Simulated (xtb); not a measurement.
# AuPF4 (SMILES [F][Au]<-[P](F)(F)F): levels of theory compared

Wanted: a comparison of 4 runs (GFN-FF, GFN0-xTB, GFN1-xTB, GFN2-xTB) of AuPF4. 

The calculation is run with xtb 6.7.1.

### 1 The structure to begin with

The species is AuPF4 (6 atoms), meant as a singlet with charge 0. SMILES: `[F][Au]<-[P](F)(F)F`. The shape comes from GFN2-xTB, which is rough for such elements, and wasn't checked as a minimum.

Bond lengths: Au1–P2 2.202 Å, P2–F3 1.574 Å, P2–F4 1.576 Å, P2–F5 1.575 Å, Au1–F6 1.917 Å. Angles: Au1–P2–F3 121.6°, Au1–P2–F4 120.6°, Au1–P2–F5 121.2°, F3–P2–F4 95.7°, F3–P2–F5 95.7°, F4–P2–F5 95.7°, P2–Au1–F6 179.6°.

### 2 Energy and gradient at GFN-FF (run 1)

coord

```
$coord
     -0.014531993898      0.015533548744     -2.939053247108  au
     -0.002456643962      0.006897500355      1.221481172436  p
      0.231567039312      2.527924431434      2.782772896601  f
      2.097992840821     -1.469677801644      2.728840113005  f
     -2.298209323725     -1.084003596869      2.768505464360  f
     -0.014361918547      0.003288123457     -6.562565296555  f
$end
```

The run is started by

```console
$ xtb --grad --gfnff -- coord | tee run.log
```

What it wrote:

```text
* xtb version 6.7.1
[...]
         ::                     SUMMARY                     ::
         :::::::::::::::::::::::::::::::::::::::::::::::::::::
         :: total energy              -0.417874347223 Eh    ::
         :: gradient norm              0.092875061470 Eh/a0 ::
         ::.................................................::
         :: bond energy               -0.360568374554 Eh    ::
         :: angle energy               0.011437338904 Eh    ::
         :: torsion energy             0.000000000000 Eh    ::
         :: repulsion energy           0.029124164988 Eh    ::
         :: electrostat energy        -0.095218326115 Eh    ::
         :: dispersion energy         -0.002592507388 Eh    ::
         :: HB energy                  0.000000000000 Eh    ::
         :: XB energy                  0.000000000000 Eh    ::
         :: bonded atm energy         -0.000056643059 Eh    ::
         :: external energy            0.000000000000 Eh    ::
         :: add. restraining           0.000000000000 Eh    ::
         :: total charge              -0.000000000000 e     ::
[...]
molecular dipole:
                 x           y           z       tot (Debye)
 q only:       -0.011       0.015      -0.935       2.377
           -------------------------------------------------
          | TOTAL ENERGY               -0.417874347223 Eh   |
          | GRADIENT NORM               0.092875061470 Eh/α |
           -------------------------------------------------
########################################################################
[WARNING] Runtime exception occurred
-1- gfnff_setup: Could not read topology file.
########################################################################
[...]
```

Standard error:

```text
normal termination of xtb
```

It took 0.013 s on 1 thread of Arm Neoverse V2, shared host.

### 3 Energy and forces at GFN0-xTB (run 2)

input.xyz

```xyz
6

Au    -0.00769000     0.00822000    -1.55528000
P     -0.00130000     0.00365000     0.64638000
F      0.12254000     1.33772000     1.47258000
F      1.11021000    -0.77772000     1.44404000
F     -1.21616000    -0.57363000     1.46503000
F     -0.00760000     0.00174000    -3.47276000
```

The run is started by

```console
$ xtb --grad --gfn0 -- input.xyz > run.log 2> xtb.err
```

What it wrote:

```text
* xtb version 6.7.1
[...]
[WARNING] Please study the warnings concerning your input carefully
-1- prog_main_parseArguments: The use of '--gfn0' is discouraged, please use '--gfn 0' next time
########################################################################
[...]
          :  # basis functions                  36          :
[...]
          :  # electrons                        44          :
[...]
 Zeroth order Hamiltonian       ...        0 min,  0.000 sec ( 17.946%)
[...]
         ::                     SUMMARY                     ::
         :::::::::::::::::::::::::::::::::::::::::::::::::::::
         :: total energy             -22.824132530081 Eh    ::
         :: gradient norm              0.050213984254 Eh/a0 ::
         :: HOMO-LUMO gap              4.801007981016 eV    ::
         ::.................................................::
         :: H0 energy                -22.816828655925 Eh    ::
         :: repulsion energy           0.072512405751 Eh    ::
         :: electrostat energy        -0.078231119402 Eh    ::
         :: -> Gsolv                   0.000000000000 Eh    ::
         ::    -> Gsasa                0.000000000000 Eh    ::
         ::    -> Gshift               0.000000000000 Eh    ::
         :: dispersion energy         -0.001585160506 Eh    ::
         :: short-range corr.          0.000000000000 Eh    ::
         :: add. restraining           0.000000000000 Eh    ::
         :: total charge              -0.000000000000 e     ::
         :::::::::::::::::::::::::::::::::::::::::::::::::::::
[...]
        22        2.0000           -0.4039795             -10.9928 (HOMO)
        23                         -0.2275457              -6.1918 (LUMO)
[...]
     #   Z          covCN         q      C6AA      α(0)
     1  79          1.693     0.007   317.086    33.782
     2  15          3.148     0.499   143.155    21.439
     3   9          0.740    -0.142    10.710     3.770
     4   9          0.740    -0.142    10.709     3.770
     5   9          0.740    -0.142    10.710     3.770
     6   9          0.766    -0.079    10.112     3.663
[...]
          | TOTAL ENERGY              -22.824132530081 Eh   |
          | GRADIENT NORM               0.050213984254 Eh/α |
          | HOMO-LUMO GAP               4.801007981016 eV   |
           -------------------------------------------------
[...]
```

Standard error:

```text
normal termination of xtb
```

Run time: 0.017 s. Hardware: 1 thread of Arm Neoverse V2, shared host.

Run 3 isn't shown in full; the table further down has it.

### 4 Energy and forces at GFN2-xTB (run 4)

.CHRG

```
0
```

.UHF

```
0
```

mol.xyz

```xyz
6
Au(PF3)F
Au    -0.00769     0.00822    -1.55528
P     -0.00130     0.00365     0.64638
F      0.12254     1.33772     1.47258
F      1.11021    -0.77772     1.44404
F     -1.21616    -0.57363     1.46503
F     -0.00760     0.00174    -3.47276
```

The run is started by

```console
$ xtb mol.xyz --grad --json --gfn 2 > out.txt
```

What it wrote:

```text
* xtb version 6.7.1
[...]
          :  # basis functions                  36          :
[...]
          :  # electrons                        44          :
[...]
          :  Hamiltonian                  GFN2-xTB          :
[...]
          :  net charge                          0          :
          :  unpaired electrons                  0          :
[...]
   *** convergence criteria satisfied after 11 iterations ***
[...]
         ::                     SUMMARY                     ::
         :::::::::::::::::::::::::::::::::::::::::::::::::::::
         :: total energy             -25.462218955476 Eh    ::
         :: gradient norm              0.000982754368 Eh/a0 ::
         :: HOMO-LUMO gap              3.786111746381 eV    ::
         ::.................................................::
         :: SCC energy               -25.501982115850 Eh    ::
         :: -> isotropic ES            0.110302992665 Eh    ::
         :: -> anisotropic ES          0.007285607875 Eh    ::
         :: -> anisotropic XC         -0.006189644795 Eh    ::
         :: -> dispersion             -0.004070928017 Eh    ::
         :: repulsion energy           0.039763160374 Eh    ::
         :: add. restraining           0.000000000000 Eh    ::
         :: total charge              -0.000000000000 e     ::
         :::::::::::::::::::::::::::::::::::::::::::::::::::::
[...]
        22        2.0000           -0.4041247             -10.9968 (HOMO)
        23                         -0.2649876              -7.2107 (LUMO)
[...]
     #   Z          covCN         q      C6AA      α(0)
     1  79          1.693     0.331   267.993    31.360
     2  15          3.148     0.523   139.061    21.183
     3   9          0.740    -0.123    10.474     3.822
     4   9          0.740    -0.124    10.487     3.825
     5   9          0.740    -0.123    10.478     3.823
     6   9          0.766    -0.483    14.616     4.516
[...]
molecular dipole:
                 x           y           z       tot (Debye)
 q only:       -0.005       0.013       1.814
   full:       -0.004       0.014       2.298       5.841
molecular quadrupole (traceless):
[...]
          | TOTAL ENERGY              -25.462218955476 Eh   |
          | GRADIENT NORM               0.000982754368 Eh/α |
          | HOMO-LUMO GAP               3.786111746381 eV   |
           -------------------------------------------------
[...]
```

Standard error:

```text
normal termination of xtb
```

Run time: 0.021 s. Hardware: 1 thread of Arm Neoverse V2, shared host.

### 5 The series

```csv
run,level,energy (Eh),dipole moment (D),dispersion energy (kJ/mol),largest force (eV/Å),wall time
1,GFN-FF,-0.417874,2.38,-6.81,4.254,0.013 s
2,GFN0-xTB,-22.824133,6.85,-4.16,1.915,0.017 s
3,GFN1-xTB,-27.299397,2.82,-4.97,0.954,0.017 s
4,GFN2-xTB,-25.462219,5.84,-10.69,0.038,0.021 s
```

### 6 Outcome

```
                             quantity          value
                  run 4: total energy   -25.46222 Eh
                 run 4: dipole moment         5.84 D
                   run 4: HOMO energy      -11.00 eV
                   run 4: LUMO energy       -7.21 eV
                 run 4: HOMO–LUMO gap        3.79 eV
             run 4: dispersion energy  -10.69 kJ/mol
      run 4: largest force on an atom     0.038 eV/Å
run 4: mean polarisability (D4 model)     68.5 bohr³
```

**Reading.** The dipole moment (its size) runs from 2.38 D (GFN-FF) to 6.85 D (GFN0-xTB). The two dipoles point in opposite directions. Over runs 2, 3, 4 the HOMO–LUMO gap runs from 3.62 eV (GFN1-xTB) to 4.80 eV (GFN0-xTB). Force-field and semi-empirical energies have zeros of their own, so their totals don't compare. All runs together took 0.068 s, the longest 0.021 s.
